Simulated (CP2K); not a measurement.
# PM3 run of B2H4F2 (SMILES [BH2-]1[F+][BH2-][F+]1), part 2 of 2

CP2K 2026.2.

## Step 3: The triplet, same level

Input file run.inp:

```
&FORCE_EVAL
  METHOD Quickstep
  &DFT
    CHARGE 0
    MULTIPLICITY 3
    LSD T
    ! Quickstep
    &QS
      METHOD PM3
      EPS_DEFAULT 1.0E-10
      &SE
        &COULOMB
          CUTOFF [angstrom] 50
          RC_RANGE [angstrom] 0
        &END COULOMB
        &EXCHANGE
          CUTOFF [angstrom] 50
          RC_RANGE [angstrom] 0
        &END EXCHANGE
      &END SE
    &END QS
    &POISSON
      PERIODIC NONE
      POISSON_SOLVER ANALYTIC
    &END POISSON
    &SCF
      SCF_GUESS ATOMIC
      EPS_SCF 1.0E-07
      MAX_SCF 30
      &OT ON
        MINIMIZER DIIS
        PRECONDITIONER FULL_SINGLE_INVERSE
      &END OT
      &OUTER_SCF
        EPS_SCF 1.0E-07
        MAX_SCF 10
      &END OUTER_SCF
    &END SCF
    &PRINT
      &MOMENTS
        PERIODIC F
        REFERENCE COM
        MAX_MOMENT 1
      &END MOMENTS
      &MO_CUBES
        NLUMO 5
        NHOMO -1
        WRITE_CUBE F
      &END MO_CUBES
      &HIRSHFELD OFF
      &END HIRSHFELD
    &END PRINT
  &END DFT
  ! atoms, cell and kinds
  &SUBSYS
    &CELL
      ABC [angstrom] 18.9 19.1 18.4
      PERIODIC NONE
    &END CELL
    &COORD
      B     -0.488000     0.947300    -0.293800
      F      0.637300     0.536000     0.670600
      B      0.488000    -0.947200     0.293900
      F     -0.636800    -0.535900    -0.671100
      H     -0.036000     1.557300    -1.210300
      H     -1.440200     1.308400     0.322000
      H      1.440200    -1.309100    -0.321600
      H      0.035400    -1.556800     1.210300
    &END COORD
    &TOPOLOGY
      &CENTER_COORDINATES
      &END CENTER_COORDINATES
    &END TOPOLOGY
  &END SUBSYS
&END FORCE_EVAL
&GLOBAL
  PROJECT run
  RUN_TYPE ENERGY
  PRINT_LEVEL MEDIUM
&END GLOBAL
```

On the command line:

```console
$ OMP_NUM_THREADS=1 cp2k.psmp -i run.inp -o run.out
```

Standard output:

```text
CP2K| version string:                                       CP2K version 2026.2
 CP2K| Input file name                                                   run.inp

 GLOBAL| Basis set file name                                           BASIS_SET
 GLOBAL| Potential file name                                           POTENTIAL
 GLOBAL| Coordinate file name                                      __STD_INPUT__
 GLOBAL| Method name                                                        CP2K
 GLOBAL| Project name                                                        run
 GLOBAL| Run type                                                         ENERGY
 GLOBAL| FFT library                                                       FFTW3
 GLOBAL| Diagonalization library                                       ScaLAPACK
 GLOBAL| Global print level                                               MEDIUM
 GLOBAL| Total number of message passing processes                             1
 GLOBAL| Number of threads for this process                                    1
 GLOBAL| CPU model name                                                  UNKNOWN

 CELL| Volume [angstrom^3]:                                          6642.216000
 CELL| Vector a [angstrom]:      18.900     0.000     0.000   |a| =    18.900000
 CELL| Vector b [angstrom]:       0.000    19.100     0.000   |b| =    19.100000
 CELL| Vector c [angstrom]:       0.000     0.000    18.400   |c| =    18.400000
 CELL| Angle (b,c), alpha [degree]:                                    90.000000
 CELL| Angle (a,c), beta  [degree]:                                    90.000000
 CELL| Angle (a,b), gamma [degree]:                                    90.000000
 CELL| Numerically orthorhombic:                                             YES
 CELL| Periodicity                                                          NONE

 GENERATE|  Preliminary Number of Bonds generated:                             0
 GENERATE|  Achieved consistency in connectivity generation.

                                   2008 - 2015

 SEMIEMPIRICAL|                             Coulomb Integral cutoff/taper values
 SEMIEMPIRICAL| Cutoff [a.u.]                                             94.486
 SEMIEMPIRICAL| Taper  [a.u.]                                             94.486
 SEMIEMPIRICAL| Range  [a.u.]                                              0.000

 SEMIEMPIRICAL|                            Exchange Integral cutoff/taper values
 SEMIEMPIRICAL| Cutoff [a.u.]                                             94.486
 SEMIEMPIRICAL| Taper  [a.u.]                                             94.486
 SEMIEMPIRICAL| Range  [a.u.]                                              0.000

 ATOMIC KIND INFORMATION

  1. Atomic kind: B                                     Number of atoms:       2

     Orbital Basis Set                                              Boron_STO-6G

       Number of orbital shell sets:                                           2
       Number of orbital shells:                                               2
       Number of primitive Cartesian functions:                               12
       Number of Cartesian basis functions:                                    4
       Number of spherical basis functions:                                    4
       Norm type:                                                              2

     AE Potential information for                                          Boron
       Gaussian exponent of the core charge distribution:               2.974420
       Electronic configuration (s p d ...):                       2   1   0   0

  2. Atomic kind: F                                     Number of atoms:       2

     Orbital Basis Set                                           Fluorine_STO-6G

       Number of orbital shell sets:                                           2
       Number of orbital shells:                                               2
       Number of primitive Cartesian functions:                               12
       Number of Cartesian basis functions:                                    4
       Number of spherical basis functions:                                    4
       Norm type:                                                              2

     AE Potential information for                                       Fluorine
       Gaussian exponent of the core charge distribution:               3.858025
       Electronic configuration (s p d ...):                       2   5   0   0

  3. Atomic kind: H                                     Number of atoms:       4

     Orbital Basis Set                                           Hydrogen_STO-6G

       Number of orbital shell sets:                                           1
       Number of orbital shells:                                               1
       Number of primitive Cartesian functions:                                6
       Number of Cartesian basis functions:                                    1
       Number of spherical basis functions:                                    1
       Norm type:                                                              2

     AE Potential information for                                       Hydrogen
       Gaussian exponent of the core charge distribution:              12.500000
       Electronic configuration (s p d ...):                       1   0   0   0

 MOLECULE KIND INFORMATION

 All atoms are their own molecule, skipping detailed information

 TOTAL NUMBERS AND MAXIMUM NUMBERS

[... 82 lines left out ...]
  Step     Update method      Time    Convergence         Total energy    Change
[... 14 lines left out ...]
  Total energy [eV]:                                        -1054.81002518507921
[... 1 line left out ...]
  Atomic reference energy [eV]:                              1053.99202620676670
  Heat of formation [kcal/mol]:                               -18.86350606037218

  outer SCF iter =    1 RMS gradient =   0.16E-02 energy =        -38.7635568535

  ----------------------------------- OT ---------------------------------------
  Minimizer      : DIIS                : direct inversion
                                         in the iterative subspace
                                         using   7 DIIS vectors
                                         safer DIIS on
  Preconditioner : FULL_SINGLE_INVERSE : inversion of
                                         H + eS - 2*(Sc)(c^T*H*c+const)(Sc)^T
  Precond_solver : DEFAULT
  stepsize       :    0.08000000                  energy_gap     :    0.08000000
  eps_taylor     :   0.10000E-15                  max_taylor     :             4
  ----------------------------------- OT ---------------------------------------

  Step     Update method      Time    Convergence         Total energy    Change
  ------------------------------------------------------------------------------
     1 OT DIIS     0.80E-01    0.0     0.00204740       -38.7639043796 -3.48E-04
     2 OT DIIS     0.80E-01    0.0     0.00197523       -38.7640623344 -1.58E-04
     3 OT DIIS     0.80E-01    0.0     0.00173861       -38.7649584040 -8.96E-04
[... 26 lines of this table left out ...]
    30 OT DIIS     0.80E-01    0.0     0.00001083       -38.7701824132 -3.79E-08

  Leaving inner SCF loop after reaching    30 steps.

  Core-core repulsion energy [eV]:                           1410.75105056714233
  Core Hamiltonian energy [eV]:                             -1784.81824630859683
  Two-electron integral energy [eV]:                        -1361.84624018812360
  Electronic energy [eV]:                                   -2465.74136640265897

  Total energy [eV]:                                        -1054.99031583551618

  Atomic reference energy [eV]:                              1053.99202620676670
  Heat of formation [kcal/mol]:                               -23.02110755782310

  outer SCF iter =    2 RMS gradient =   0.11E-04 energy =        -38.7701824132

  ----------------------------------- OT ---------------------------------------
  Minimizer      : DIIS                : direct inversion
                                         in the iterative subspace
                                         using   7 DIIS vectors
                                         safer DIIS on
  Preconditioner : FULL_SINGLE_INVERSE : inversion of
                                         H + eS - 2*(Sc)(c^T*H*c+const)(Sc)^T
  Precond_solver : DEFAULT
  stepsize       :    0.08000000                  energy_gap     :    0.08000000
  eps_taylor     :   0.10000E-15                  max_taylor     :             4
  ----------------------------------- OT ---------------------------------------

  Step     Update method      Time    Convergence         Total energy    Change
  ------------------------------------------------------------------------------
     1 OT DIIS     0.80E-01    0.0     0.00000962       -38.7701824469 -3.36E-08
     2 OT DIIS     0.80E-01    0.0     0.00000933       -38.7701824504 -3.50E-09
     3 OT DIIS     0.80E-01    0.0     0.00000760       -38.7701824817 -3.13E-08
[... 23 lines of this table left out ...]
    27 OT DIIS     0.80E-01    0.0     0.00000009       -38.7701826861 -4.28E-12

  *** SCF run converged in    27 steps ***

  Core-core repulsion energy [eV]:                           1410.75105056714233
  Core Hamiltonian energy [eV]:                             -1784.81712530711684
  Two-electron integral energy [eV]:                        -1361.84849703835857
  Electronic energy [eV]:                                   -2465.74137382629624

  Total energy [eV]:                                        -1054.99032325915391

  Atomic reference energy [eV]:                              1053.99202620676670
  Heat of formation [kcal/mol]:                               -23.02127875099000

  outer SCF iter =    3 RMS gradient =   0.94E-07 energy =        -38.7701826861
  outer SCF loop converged in   3 iterations or   87 steps

 POPULATION ANALYSIS

 # Atom  Element  Kind  Atomic population (alpha,beta)   Net charge  Spin moment
      1     B        1           1.338190     1.312700     0.349109     0.025490
      3     B        1           1.768348     1.076533     0.155119     0.691815
      2     F        2           3.738644     3.426973    -0.165616     0.311671
[... 4 lines of this table left out ...]
      8     H        3           0.717153     0.276467     0.006380     0.440687
 # Total charge and spin        13.000000    11.000000    -0.000000

 SE_DIPOLE| Dipole type                                             non-periodic
 SE_DIPOLE| Moment [a.u.]          -0.07751917       0.33029529      -0.01733722
 SE_DIPOLE| Moment [Debye]         -0.19703406       0.83952680      -0.04406683
 SE_DIPOLE| Derivative [a.u.]       0.00000000       0.00000000       0.00000000

 *** WARNING in qs_scf_post_se.F:140 :: Printing of MO cube files not ***
 *** implemented for Semi-Empirical method.                           ***

 ENERGY| Total FORCE_EVAL ( QS ) energy [hartree]            -38.770182686058618

 MEMORY| Estimated peak process memory [MiB]                                 139

 -------------------------------------------------------------------------------
 ----                             MULTIGRID INFO                            ----
 -------------------------------------------------------------------------------
 total grid count     :           930              cutoff [a.u.]            1.00

 -------------------------------------------------------------------------------
 -                                                                             -
 -                                T I M I N G                                  -
 -                                                                             -
 -------------------------------------------------------------------------------
 SUBROUTINE                       CALLS  ASD         SELF TIME        TOTAL TIME
                                MAXIMUM       AVERAGE  MAXIMUM  AVERAGE  MAXIMUM
 CP2K                                 1  1.0    0.003    0.003    1.194    1.194
 qs_energies                          1  2.0    0.000    0.000    1.187    1.187
 scf_env_do_scf                       1  3.0    0.000    0.000    1.184    1.184
 scf_env_do_scf_inner_loop           87  4.0    0.006    0.006    1.154    1.154
 qs_scf_new_mos                      87  5.0    0.001    0.001    1.054    1.054
 qs_scf_loop_do_ot                   87  6.0    0.000    0.000    1.053    1.053
 ot_scf_mini                         87  7.0    0.001    0.001    0.999    0.999
 dbcsr_multiply_generic            3338 10.2    0.058    0.058    0.911    0.911
 ot_mini                             87  8.0    0.001    0.001    0.695    0.695
 qs_ot_get_derivative               174  9.0    0.001    0.001    0.570    0.570
 make_m2s                          6676 11.2    0.026    0.026    0.378    0.378
 qs_ot_get_derivative_diag          108 10.0    0.001    0.001    0.304    0.304
 multiply_cannon                   3338 11.2    0.157    0.157    0.260    0.260
 qs_ot_get_p                        180  7.9    0.001    0.001    0.207    0.207
 make_images                       6676 12.2    0.074    0.074    0.203    0.203
 -------------------------------------------------------------------------------

 -------------------------------------------------------------------------------
```

It took 1.4 s on 1 thread of Arm Neoverse V1, shared host.

## Step 4: Outcome

The summary covers parts 1 to 2.

At PM3:

```
                                        quantity            value
                           singlet: total energy     -38.94973 Eh
                          singlet: dipole moment           0.00 D
                      singlet: heat of formation  -135.7 kcal/mol
                           triplet: total energy     -38.77018 Eh
                          triplet: dipole moment           0.86 D
                      triplet: heat of formation   -23.0 kcal/mol
vertical energy of the triplet above the singlet         4.886 eV
```

In words: At this shape the triplet lies 4.89 eV (471 kJ/mol) above the singlet. The shape has a centre of inversion, so the dipole (triplet) should vanish: the solution has broken the symmetry.
